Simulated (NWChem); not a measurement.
Molecule: trans-dichloroethylene (C2H2Cl2); SMILES C(/Cl)=C\Cl

Results from NWChem. Pople sets run with spherical d functions. All runs use the structure optimised with PBE0/def2-SVP. Ions are spin-unrestricted doublets at the neutral geometry; other ion states weren't tried.

For level CAM-B3LYP/6-311++G**:

```yaml
vertical ionisation energy, ΔSCF (eV): 9.72
"−ε(HOMO) (eV)": 8.73
```

**Question.** What are these values for level CAM-B3LYP/STO-3G?

**Answer.** The vertical ionisation energy, ΔSCF (eV) is 8.87. The −ε(HOMO) (eV) is 7.28.
